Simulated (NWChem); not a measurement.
**A workflow on the pair BH3O···SiH4S**

Wanted: a single-point energy (singlet BSiH7SO, HF/6-311+G**), then a single-point energy (singlet BH3O, HF/6-311+G**), then a single-point energy (singlet SiH4S, HF/6-311+G**), then the energy (singlet BH3O, HF/6-311+G**), then a single-point energy (singlet SiH4S, HF/6-311+G**) of BH7OSSi and its partners. 

Program for the calculation: NWChem 7.3.0.

## 1. Starting point

BSiH7SO has 11 atoms, charge 0, and is taken as a singlet. The two molecules were placed rigidly side by side, at 0.9 times their contact distance; the pair isn't optimised.

Bond lengths: B1–O2 1.348 Å, Si6–S7 2.137 Å, B1–H3 1.196 Å, B1–H4 1.202 Å, O2–H5 0.961 Å, Si6–H8 1.485 Å, Si6–H9 1.482 Å, Si6–H10 1.485 Å, S7–H11 1.344 Å. Some angles: B1–O2–H5 113.5°, O2–B1–H3 116.8°, O2–B1–H4 120.7°, Si6–S7–H11 94.7°, S7–Si6–H8 111.6°, S7–Si6–H9 104.8°, S7–Si6–H10 111.6°, H3–B1–H4 122.5°, H8–Si6–H9 110.0°, H8–Si6–H10 108.8°.

## 2. A single-point energy at HF/6-311+G(d,p) (run 1)

File input.nw:

```
start input
title "BH7OSSi"
memory 2200 mb

geometry noautosym nocenter noautoz
  B       -0.236600      -0.338080       0.082980
  O        0.403500       0.816520       0.354180
  H       -0.830300      -0.850780       0.986080
  H       -0.200600      -0.814180      -1.019820
  H        0.864000       1.186520      -0.403420
  Si       3.758770       1.997320      -0.506210
  S        4.141970       4.099480      -0.465690
  H        3.300860       1.498930       0.815560
  H        5.060320       1.380700      -0.856150
  H        2.740380       1.646780      -1.528480
  H        2.881190       4.436200      -0.145510
end

basis spherical bse
  * library 6-311+G**
end

scf
  nopen 0
  rhf
  thresh 1e-08
  maxiter 80
  print low
end

task scf
```

Command:

```
$ nwchem input.nw > input.out
```

What it wrote:

```text
[...]
  functions       =   146
[...]
  wavefunction    = RHF
[...]
         Total SCF energy =   -790.180501513990
      One-electron energy =  -1453.597066454798
      Two-electron energy =    481.380179082954
 Nuclear repulsion energy =    182.036385857854
        Time for solution =     26.6s
 Task  times  cpu:       27.2s     wall:       27.2s
[...]
```

It took 28 s on 1 thread of Intel Xeon 6975P-C (Granite Rapids), shared host; peak memory 0.1 GiB.

## 3. BH3O: the energy at HF/6-311+G(d,p) (run 2)

File input.nw:

```
start input
memory total 2200 mb

geometry units bohr noautosym nocenter noautoz
  B   -0.44710920  -0.63887861   0.15680947
  O    0.76250449   1.54299918   0.66930320
  H   -1.56903960  -1.60774119   1.86342114
  H   -0.37907906  -1.53857722  -1.92718050
  H    1.63272337   2.24219784  -0.76235331
end

basis spherical bse
  B library 6-311+G**
  O library 6-311+G**
  H library 6-311+G**
end

scf
  thresh 1e-08
  maxiter 80
  print low
end

task scf energy
```

Command:

```
$ nwchem input.nw > input.out
```

What it wrote:

```text
[...]
  functions       =    62
[...]
  wavefunction    = RHF
[...]
         Total SCF energy =   -101.357536194011
      One-electron energy =   -198.306472521112
      Two-electron energy =     66.544248390230
 Nuclear repulsion energy =     30.404687936872
        Time for solution =      2.0s
 Task  times  cpu:        2.0s     wall:        2.0s
[...]
```

Wall time 2.6 s (1 thread of Intel Xeon 6975P-C (Granite Rapids), shared host); peak memory 0.094 GiB.

## 4. SiH4S: the energy at HF/6-311+G(d,p) (run 3)

File struct.nw:

```
start struct
memory stack 880 mb heap 220 mb global 1100 mb
geometry noautosym nocenter noautoz
Si       3.758770       1.997320      -0.506210
S        4.141970       4.099480      -0.465690
H        3.300860       1.498930       0.815560
H        5.060320       1.380700      -0.856150
H        2.740380       1.646780      -1.528480
H        2.881190       4.436200      -0.145510
end
basis "ao basis" spherical bse
* library 6-311+G**
end
scf
thresh 1e-08
maxiter 80
print low
end
task scf energy
```

Command:

```
$ nwchem struct.nw > struct.out
```

What it wrote:

```text
[...]
  functions       =    84
[...]
  wavefunction    = RHF
[...]
         Total SCF energy =   -688.824644631364
      One-electron energy =  -1130.783643882431
      Two-electron energy =    352.720396185683
 Nuclear repulsion energy =     89.238603065383
        Time for solution =      5.0s
 Task  times  cpu:        5.1s     wall:        5.1s
[...]
```

Wall time 5.7 s (1 thread of Intel Xeon 6975P-C (Granite Rapids), shared host); peak memory 0.096 GiB.

## 5. BH3O among ghost functions: the energy at HF/6-311+G(d,p) (with ghost functions) (run 4)

File geom.nw:

```
start geom
memory total 2200 mb
charge 0

geometry units au noautosym nocenter noautoz
  B     -0.44710920    -0.63887861     0.15680947
  O      0.76250449     1.54299918     0.66930320
  H     -1.56903960    -1.60774119     1.86342114
  H     -0.37907906    -1.53857722    -1.92718050
  H      1.63272337     2.24219784    -0.76235331
  bqSi     7.103046     3.774388    -0.956598
  bqS      7.827189     7.746894    -0.880027
  bqH      6.237721     2.832567     1.541185
  bqH      9.562619     2.609145    -1.617889
  bqH      5.178568     3.111963    -2.888409
  bqH      5.444660     8.383203    -0.274974
end

basis spherical bse
  B library 6-311+G**
  O library 6-311+G**
  H library 6-311+G**
  bqSi library Si 6-311+G**
  bqS library S 6-311+G**
  bqH library H 6-311+G**
end

scf
  thresh 1e-08
  maxiter 80
  print low
end

task scf energy
```

Command:

```
$ nwchem geom.nw > geom.out
```

What it wrote:

```text
[...]
  functions       =   146
[...]
  wavefunction    = RHF
[...]
         Total SCF energy =   -101.357661187803
      One-electron energy =   -198.306849519699
      Two-electron energy =     66.544500395023
 Nuclear repulsion energy =     30.404687936872
        Time for solution =     21.6s
 Task  times  cpu:       21.9s     wall:       21.9s
[...]
```

Wall time 23 s (1 thread of Intel Xeon 6975P-C (Granite Rapids), shared host); peak memory 0.1 GiB.

## 6. SiH4S among ghost functions: a single-point energy at HF/6-311+G(d,p) (with ghost functions) (run 5)

File struct.nw:

```
start struct
memory stack 880 mb heap 220 mb global 1100 mb
geometry units angstroms noautosym nocenter noautoz
Si    3.758770    1.997320   -0.506210
S     4.141970    4.099480   -0.465690
H     3.300860    1.498930    0.815560
H     5.060320    1.380700   -0.856150
H     2.740380    1.646780   -1.528480
H     2.881190    4.436200   -0.145510
bqB     -0.236600    -0.338080     0.082980
bqO      0.403500     0.816520     0.354180
bqH     -0.830300    -0.850780     0.986080
bqH     -0.200600    -0.814180    -1.019820
bqH      0.864000     1.186520    -0.403420
end
basis spherical bse
Si library 6-311+G**
S library 6-311+G**
H library 6-311+G**
bqB library B 6-311+G**
bqO library O 6-311+G**
bqH library H 6-311+G**
end
scf
thresh 1e-08
maxiter 80
noprint "final vectors analysis"
end
task scf energy
```

Command:

```
$ nwchem struct.nw > struct.out
```

What it wrote:

```text
[...]
  functions       =   146
[...]
  wavefunction    = RHF
[...]
         Total SCF energy =   -688.824963606673
      One-electron energy =  -1130.786246366157
      Two-electron energy =    352.722679694101
 Nuclear repulsion energy =     89.238603065383
        Time for solution =     23.3s
[...]
```

Wall time 24 s (1 thread of Intel Xeon 6975P-C (Granite Rapids), shared host); peak memory 0.099 GiB.

## 7. Results

| quantity | value |
| --- | --- |
| run 1, HF/6-311+G**: total energy | -790.18050 Eh |
| BH3O: total energy | -101.35754 Eh |
| SiH4S: total energy | -688.82464 Eh |
| BH3O among ghost functions: total energy | -101.35766 Eh |
| SiH4S among ghost functions: total energy | -688.82496 Eh |
| SiH4S among ghost functions: dipole moment | 1.48 D |
| interaction energy of the rigid parts BH3O and SiH4S (parts in their own basis; closest atoms 2.24 Å apart) | 0.046 eV |
| interaction energy of the rigid parts BH3O and SiH4S (parts in the whole basis, counterpoise; closest atoms 2.24 Å apart) | 0.058 eV |

The interaction energy of the rigid parts BH3O and SiH4S (parts in their own basis; closest atoms 2.24 Å apart) is 0.05 eV (1.1 kcal/mol): the parts repel at this shape. Without counterpoise this holds the superposition error of the basis. The interaction energy of the rigid parts BH3O and SiH4S (parts in the whole basis, counterpoise; closest atoms 2.24 Å apart) is 0.06 eV (5.6 kJ/mol): the parts repel at this shape. The basis-set superposition error is 1.2 kJ/mol.
